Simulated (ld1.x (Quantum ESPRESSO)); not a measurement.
# La: generating and testing a PAW potential, part 2 of 2

Task: generate the file, and judge it by its errors in other configurations, its logarithmic derivatives, its ghosts and its cutoff.

ld1.x (Quantum ESPRESSO) 7.5; PBE, scalar-relativistic. Earlier steps stand in the parts before.

## (3) Testing the new file in other configurations

La.test.in reads:

```
 &input
   title='La', zed=57., rel=1, dft='PBE', iswitch=2,
   config='[Xe] 4f0 5d1 6s2 6p0'
 /
 &test
   file_pseudo='La.UPF', nconf=8,
   configts(1)='4f0 5s2 5p6 5d1 6s2 6p0',
   configts(2)='4f0 5s2 5p6 5d1 6s1 6p0',
   configts(3)='4f0 5s2 5p6 5d1 6s0 6p0',
   configts(4)='4f0 5s2 5p6 5d0 6s0 6p0',
   configts(5)='4f0 5s2 5p6 5d2 6s1 6p0',
   configts(6)='4f0 5s2 5p6 5d0 6s2 6p0',
   configts(7)='4f0 5s2 5p6 5d2 6s0 6p0',
   configts(8)='4f0 5s2 5p6 5d1.5 6s1.5 6p0'
 /
```

Launch:

```bash
ld1.x < La.test.in > La.test.out
```

La.test.out, the pseudopotential blocks, each with the warnings that came before it:

```text
     ---------------------- Testing the pseudopotential ----------------------

     La
     scalar relativistic calculation

     atomic number is 57.00   valence charge is 11.00
     dft =SLA  PW   PBX  PBC   lsd =0 sic =0 latt =0  beta=0.20 tr2=1.0E-14
     mesh =1253 r(mesh) = 100.17801 xmin = -7.00 dx = 0.01250

     n l     nl             e AE (Ry)        e PS (Ry)    De AE-PS (Ry)
     4 3     4F   1( 0.00)       -0.31936       -0.31927       -0.00009
     1 0     5S   1( 2.00)       -2.86085       -2.86081       -0.00004
     2 1     5P   1( 6.00)       -1.64638       -1.64635       -0.00002
     3 2     5D   1( 1.00)       -0.22713       -0.22712       -0.00001
     2 0     6S   1( 2.00)       -0.27043       -0.27042       -0.00000
     3 1     6P   1( 0.00)       -0.09935       -0.09935       -0.00001

     eps = 2.2E-15  iter =  6

     Etot =  -16986.577802 Ry,   -8493.288901 Ha, -231114.164785 eV
     Etotps =  -457.874083 Ry,    -228.937041 Ha,   -6229.694257 eV

     Ekin =     107.414077 Ry,      53.707039 Ha,    1461.442969 eV
     Encl =    -208.352043 Ry,    -104.176021 Ha,   -2834.773952 eV
     Ehrt =      49.247661 Ry,      24.623830 Ha,     670.048559 eV
     Ecxc =    -406.183778 Ry,    -203.091889 Ha,   -5526.411834 eV
     (Ecc =     -32.152859 Ry,     -16.076430 Ha,    -437.461937 eV)

     ---------------------- End of pseudopotential test ----------------------

     ---------------------- Testing the pseudopotential ----------------------

     La
     scalar relativistic calculation

     atomic number is 57.00   valence charge is 11.00
     dft =SLA  PW   PBX  PBC   lsd =0 sic =0 latt =0  beta=0.20 tr2=1.0E-14
     mesh =1253 r(mesh) = 100.17801 xmin = -7.00 dx = 0.01250

     n l     nl             e AE (Ry)        e PS (Ry)    De AE-PS (Ry)
     4 3     4F   1( 0.00)       -0.74720       -0.75179        0.00459
     1 0     5S   1( 2.00)       -3.28849       -3.29135        0.00286
     2 1     5P   1( 6.00)       -2.07272       -2.07489        0.00217
     3 2     5D   1( 1.00)       -0.62537       -0.62649        0.00111
     2 0     6S   1( 1.00)       -0.61322       -0.61348        0.00026
     3 1     6P   1( 0.00)       -0.39689       -0.37717       -0.01972  !

     eps = 9.3E-15  iter = 12

     Etot =  -16986.139335 Ry,   -8493.069668 Ha, -231108.199142 eV
     Etotps =  -457.435468 Ry,    -228.717734 Ha,   -6223.726607 eV
     dEtot_ae =       0.438467 Ry
     dEtot_ps =       0.438614 Ry,   Delta E=      -0.000148 Ry

     Ekin =     106.704447 Ry,      53.352224 Ha,    1451.787962 eV
     Encl =    -203.070798 Ry,    -101.535399 Ha,   -2762.918966 eV
     Ehrt =      44.820592 Ry,      22.410296 Ha,     609.815214 eV
     Ecxc =    -405.889709 Ry,    -202.944854 Ha,   -5522.410818 eV
     (Ecc =     -32.152859 Ry,     -16.076430 Ha,    -437.461937 eV)

     ---------------------- End of pseudopotential test ----------------------

     ---------------------- Testing the pseudopotential ----------------------

     La
     scalar relativistic calculation

     atomic number is 57.00   valence charge is 11.00
     dft =SLA  PW   PBX  PBC   lsd =0 sic =0 latt =0  beta=0.20 tr2=1.0E-14
     mesh =1253 r(mesh) = 100.17801 xmin = -7.00 dx = 0.01250

     n l     nl             e AE (Ry)        e PS (Ry)    De AE-PS (Ry)
     4 3     4F   1( 0.00)       -1.24715       -1.27098        0.02383  !
     1 0     5S   1( 2.00)       -3.78679       -3.80095        0.01416  !
     2 1     5P   1( 6.00)       -2.56638       -2.57701        0.01062  !
     3 2     5D   1( 1.00)       -1.08028       -1.08679        0.00651  !
     2 0     6S   1( 0.00)       -0.99383       -0.99619        0.00235
     3 1     6P   1( 0.00)       -0.73101       -0.61284       -0.11818  !

     eps = 6.3E-16  iter = 10

     Etot =  -16985.339045 Ry,   -8492.669523 Ha, -231097.310637 eV
     Etotps =  -456.633994 Ry,    -228.316997 Ha,   -6212.821989 eV
     dEtot_ae =       1.238757 Ry
     dEtot_ps =       1.240089 Ry,   Delta E=      -0.001332 Ry

     Ekin =     104.766254 Ry,      52.383127 Ha,    1425.417507 eV
     Encl =    -195.927090 Ry,     -97.963545 Ha,   -2665.723856 eV
     Ehrt =      40.059434 Ry,      20.029717 Ha,     545.036368 eV
     Ecxc =    -405.532593 Ry,    -202.766296 Ha,   -5517.552007 eV
     (Ecc =     -32.152859 Ry,     -16.076430 Ha,    -437.461937 eV)

     ---------------------- End of pseudopotential test ----------------------

     Warning: n=2, l=1 expected 0 nodes, found 2
     ---------------------- Testing the pseudopotential ----------------------

     La
     scalar relativistic calculation

     atomic number is 57.00   valence charge is 11.00
     dft =SLA  PW   PBX  PBC   lsd =0 sic =0 latt =0  beta=0.20 tr2=1.0E-14
     mesh =1253 r(mesh) = 100.17801 xmin = -7.00 dx = 0.01250

     n l     nl             e AE (Ry)        e PS (Ry)    De AE-PS (Ry)
     4 3     4F   1( 0.00)       -2.00708       -2.13560        0.12852  !
     1 0     5S   1( 2.00)       -4.53228       -4.60652        0.07424  !
     2 1     5P   1( 6.00)       -3.28855       -3.34218        0.05363  !
     3 2     5D   1( 0.00)       -1.71652       -1.75745        0.04093  !
     2 0     6S   1( 0.00)       -1.49344       -1.51163        0.01819  !
     3 1     6P   1( 0.00)       -1.16590       -0.89423       -0.27167  !

     eps = 2.1E-15  iter = 10

     Etot =  -16983.946252 Ry,   -8491.973126 Ha, -231078.360721 eV
     Etotps =  -455.219436 Ry,    -227.609718 Ha,   -6193.575953 eV
     dEtot_ae =       2.631550 Ry
     dEtot_ps =       2.654646 Ry,   Delta E=      -0.023096 Ry

     Ekin =      97.533455 Ry,      48.766727 Ha,    1327.010254 eV
     Encl =    -181.496428 Ry,     -90.748214 Ha,   -2469.384697 eV
     Ehrt =      33.329736 Ry,      16.664868 Ha,     453.474160 eV
     Ecxc =    -404.586199 Ry,    -202.293100 Ha,   -5504.675669 eV
     (Ecc =     -32.152859 Ry,     -16.076430 Ha,    -437.461937 eV)

     ---------------------- End of pseudopotential test ----------------------

     ---------------------- Testing the pseudopotential ----------------------

     La
     scalar relativistic calculation

     atomic number is 57.00   valence charge is 11.00
     dft =SLA  PW   PBX  PBC   lsd =0 sic =0 latt =0  beta=0.20 tr2=1.0E-14
     mesh =1253 r(mesh) = 100.17801 xmin = -7.00 dx = 0.01250

     n l     nl             e AE (Ry)        e PS (Ry)    De AE-PS (Ry)
     4 3     4F   1( 0.00)       -0.20141       -0.17357       -0.02784  !
     1 0     5S   1( 2.00)       -2.74362       -2.72959       -0.01404  !
     2 1     5P   1( 6.00)       -1.53837       -1.52918       -0.00919  !
     3 2     5D   1( 2.00)       -0.15758       -0.15494       -0.00264
     2 0     6S   1( 1.00)       -0.22984       -0.23074        0.00090
     3 1     6P   1( 0.00)       -0.07715       -0.07330       -0.00385

     eps = 3.2E-15  iter = 12

     Etot =  -16986.519486 Ry,   -8493.259743 Ha, -231113.371351 eV
     Etotps =  -457.813524 Ry,    -228.906762 Ha,   -6228.870314 eV
     dEtot_ae =       0.058316 Ry
     dEtot_ps =       0.060559 Ry,   Delta E=      -0.002242 Ry

     Ekin =     109.299671 Ry,      54.649835 Ha,    1487.097776 eV
     Encl =    -211.118037 Ry,    -105.559019 Ha,   -2872.407225 eV
     Ehrt =      50.433558 Ry,      25.216779 Ha,     686.183519 eV
     Ecxc =    -406.428716 Ry,    -203.214358 Ha,   -5529.744384 eV
     (Ecc =     -32.152859 Ry,     -16.076430 Ha,    -437.461937 eV)

     ---------------------- End of pseudopotential test ----------------------

     ---------------------- Testing the pseudopotential ----------------------

     La
     scalar relativistic calculation

     atomic number is 57.00   valence charge is 11.00
     dft =SLA  PW   PBX  PBC   lsd =0 sic =0 latt =0  beta=0.20 tr2=1.0E-14
     mesh =1253 r(mesh) = 100.17801 xmin = -7.00 dx = 0.01250

     n l     nl             e AE (Ry)        e PS (Ry)    De AE-PS (Ry)
     4 3     4F   1( 0.00)       -0.91305       -0.97022        0.05717  !
     1 0     5S   1( 2.00)       -3.44906       -3.48148        0.03243  !
     2 1     5P   1( 6.00)       -2.21982       -2.24288        0.02306  !
     3 2     5D   1( 0.00)       -0.72995       -0.74392        0.01397  !
     2 0     6S   1( 2.00)       -0.68019       -0.68332        0.00313
     3 1     6P   1( 0.00)       -0.44613       -0.37628       -0.06985  !

     eps = 2.9E-15  iter = 16

     Etot =  -16986.108531 Ry,   -8493.054265 Ha, -231107.780025 eV
     Etotps =  -457.399374 Ry,    -228.699687 Ha,   -6223.235516 eV
     dEtot_ae =       0.469271 Ry
     dEtot_ps =       0.474709 Ry,   Delta E=      -0.005437 Ry

     Ekin =     103.635417 Ry,      51.817709 Ha,    1410.031684 eV
     Encl =    -198.715271 Ry,     -99.357635 Ha,   -2703.658992 eV
     Ehrt =      43.188665 Ry,      21.594333 Ha,     587.611728 eV
     Ecxc =    -405.508186 Ry,    -202.754093 Ha,   -5517.219937 eV
     (Ecc =     -32.152859 Ry,     -16.076430 Ha,    -437.461937 eV)

     ---------------------- End of pseudopotential test ----------------------

     ---------------------- Testing the pseudopotential ----------------------

     La
     scalar relativistic calculation

     atomic number is 57.00   valence charge is 11.00
     dft =SLA  PW   PBX  PBC   lsd =0 sic =0 latt =0  beta=0.20 tr2=1.0E-14
     mesh =1253 r(mesh) = 100.17801 xmin = -7.00 dx = 0.01250

     n l     nl             e AE (Ry)        e PS (Ry)    De AE-PS (Ry)
     4 3     4F   1( 0.00)       -0.59582       -0.56331       -0.03252  !
     1 0     5S   1( 2.00)       -3.13920       -3.12188       -0.01731  !
     2 1     5P   1( 6.00)       -1.93454       -1.92259       -0.01195  !
     3 2     5D   1( 2.00)       -0.52696       -0.52164       -0.00532  !
     2 0     6S   1( 0.00)       -0.54903       -0.54840       -0.00063
     3 1     6P   1( 0.00)       -0.34886       -0.34335       -0.00551  !

     eps = 7.7E-17  iter = 14

     Etot =  -16986.134315 Ry,   -8493.067157 Ha, -231108.130830 eV
     Etotps =  -457.428020 Ry,    -228.714010 Ha,   -6223.625270 eV
     dEtot_ae =       0.443488 Ry
     dEtot_ps =       0.446062 Ry,   Delta E=      -0.002575 Ry

     Ekin =     109.094060 Ry,      54.547030 Ha,    1484.300297 eV
     Encl =    -206.637027 Ry,    -103.318513 Ha,   -2811.439976 eV
     Ehrt =      46.340209 Ry,      23.170104 Ha,     630.490659 eV
     Ecxc =    -406.225262 Ry,    -203.112631 Ha,   -5526.976251 eV
     (Ecc =     -32.152859 Ry,     -16.076430 Ha,    -437.461937 eV)

     ---------------------- End of pseudopotential test ----------------------

     ---------------------- Testing the pseudopotential ----------------------

     La
     scalar relativistic calculation

     atomic number is 57.00   valence charge is 11.00
     dft =SLA  PW   PBX  PBC   lsd =0 sic =0 latt =0  beta=0.20 tr2=1.0E-14
     mesh =1253 r(mesh) = 100.17801 xmin = -7.00 dx = 0.01250

     n l     nl             e AE (Ry)        e PS (Ry)    De AE-PS (Ry)
     4 3     4F   1( 0.00)       -0.25713       -0.24120       -0.01593  !
     1 0     5S   1( 2.00)       -2.79927       -2.79099       -0.00828  !
     2 1     5P   1( 6.00)       -1.58975       -1.58417       -0.00558  !
     3 2     5D   1( 1.50)       -0.19045       -0.18842       -0.00203
     2 0     6S   1( 1.50)       -0.24929       -0.24949        0.00020
     3 1     6P   1( 0.00)       -0.08767       -0.08562       -0.00205

     eps = 4.3E-15  iter = 16

     Etot =  -16986.552270 Ry,   -8493.276135 Ha, -231113.817399 eV
     Etotps =  -457.847865 Ry,    -228.923932 Ha,   -6229.337544 eV
     dEtot_ae =       0.025532 Ry
     dEtot_ps =       0.026218 Ry,   Delta E=      -0.000686 Ry

     Ekin =     108.445944 Ry,      54.222972 Ha,    1475.482233 eV
     Encl =    -209.852796 Ry,    -104.926398 Ha,   -2855.192742 eV
     Ehrt =      49.873588 Ry,      24.936794 Ha,     678.564732 eV
     Ecxc =    -406.314601 Ry,    -203.157300 Ha,   -5528.191767 eV
     (Ecc =     -32.152859 Ry,     -16.076430 Ha,    -437.461937 eV)

     ---------------------- End of pseudopotential test ----------------------
```

Excitation and ionisation energies from 4f0 5s2 5p6 5d1 6s2 6p0, with the error of the potential. A star marks tests that logged a warning.

```csv
valence configuration,charge,ΔE all-electron (eV),error AE − PS (meV)
4f0 5s2 5p6 5d1 6s1 6p0,+1,5.966,-2.0
4f0 5s2 5p6 5d1 6s0 6p0,+2,16.854,-18
4f0 5s2 5p6 5d0 6s0 6p0 *,+3,35.804,-314
4f0 5s2 5p6 5d2 6s1 6p0,0,0.793,-31
4f0 5s2 5p6 5d0 6s2 6p0,+1,6.385,-74
4f0 5s2 5p6 5d2 6s0 6p0,+1,6.034,-35
4f0 5s2 5p6 5d1.5 6s1.5 6p0,0,0.347,-9.3
```

## (4) Does it scatter like the atom?

Taken from the files of the generation run. The phase is arctan(r·u′/u) with u = r·R, unwrapped, with energies in Ry. A pole is an energy at which the radial function vanishes at the test radius. The pseudo phase is shifted by a multiple of π to meet the all-electron one at the reference energy. Levels narrower than the energy grid can be missing from the poles. Left out: p, where the overlap operator is not positive , so their phases aren't trusted. The last column is the largest difference on the grid between −1 and +1 Ry.

| channel | radius (bohr) | reference (Ry) | poles AE | poles PS | window around the reference with phases within 0.05 rad (Ry) | largest difference near zero (rad) |
| --- | --- | --- | --- | --- | --- | --- |
| s | 4.06 | -0.27 | -2.85, 0.69, 4.63 | -2.85, 0.70 | below 2.0 | 0.003 |
| d | 4.06 | -0.23 | 0.01, 2.73 | 0.01, 2.67 | below 3.8 | 0.005 |
| f | 4.06 | -0.32 | -0.30, 1.73, 4.74 | -0.30, 1.73, 4.75 | the whole range | 0.006 |

Phases (rad) along the scan:

```
E (Ry)    f AE    f PS    s AE    s PS
 -5.00   1.464   1.464   1.454   1.454
 -4.48   1.458   1.458   1.446   1.446
 -3.96   1.451   1.451   1.436   1.436
 -3.44   1.443   1.443   1.424   1.424
 -2.92   1.433   1.433   1.383   1.383
 -2.40   1.421   1.421  -1.748  -1.748
 -1.88   1.403   1.403  -1.783  -1.783
 -1.36   1.379   1.379  -1.843  -1.843
 -0.84   1.339   1.339  -1.998  -1.998
 -0.32  -1.188  -1.182  -3.104  -3.104
  0.20  -2.008  -2.008  -4.522  -4.521
  0.72  -3.123  -3.122  -4.720  -4.718
  1.24  -4.505  -4.505  -4.824  -4.819
  1.76  -4.721  -4.721  -4.966  -4.945
  2.28  -4.860  -4.860  -5.565  -5.350
  2.80  -5.243  -5.242  -7.417  -7.214
  3.32  -7.409  -7.407  -7.697  -7.642
  3.84  -7.724  -7.724  -7.785  -7.752
  4.36  -7.813  -7.813  -7.834  -7.805
  4.88  -7.867  -7.867  -7.871  -7.841
```

## (5) Plane-wave convergence, by spherical Bessel functions

This step uses the generator's waves and projectors in a separate script. Basis: spherical Bessel functions vanishing at 20 bohr, q² up to the cutoff; potential fixed at the reference.

No cutoffs are read. The overlap operator is not positive in p (lowest eigenvalue -1.197), so the test is not defined there. Ghost test: ghost state, bound below the all-electron valence or empty levels of the same l: s at -108.6 eV (p not tested).

## (6) What came out

What follows sums up all 2 parts.

| quantity | value |
| --- | --- |
| cutoffs | not determined |
| bound ghosts | s at -108.55 eV |
| largest test error (AE − PS) | -314 meV, for 4f0 5s2 5p6 5d0 6s0 6p0 (this test logged a warning) |
| largest phase difference near zero energy, channels read | 0.006 rad |
| lowest eigenvalue of the overlap (Bessel basis) | -1.197 (p) |
| density cutoff estimated by the generator | 361 Ry |

**Reading.** It has a bound ghost (s), a state that the atom doesn't have, and that rules the file out. The overlap operator is not positive definite in p, so a plane-wave run would break down once the basis is large enough. The worst unpolarised test, 4f0 5s2 5p6 5d0 6s0 6p0, is off by 314 meV on 35.8 eV; by total energies transferability rates as poor. No cutoffs are read. Near zero energy the phases of the channels with partial waves that could be evaluated agree within 0.006 rad. These are tests on the free atom; a crystal test is still owed.

The run behind this took 3.9 s on one thread of Intel Xeon Platinum 8488C. The machine was shared, so the time is rough.
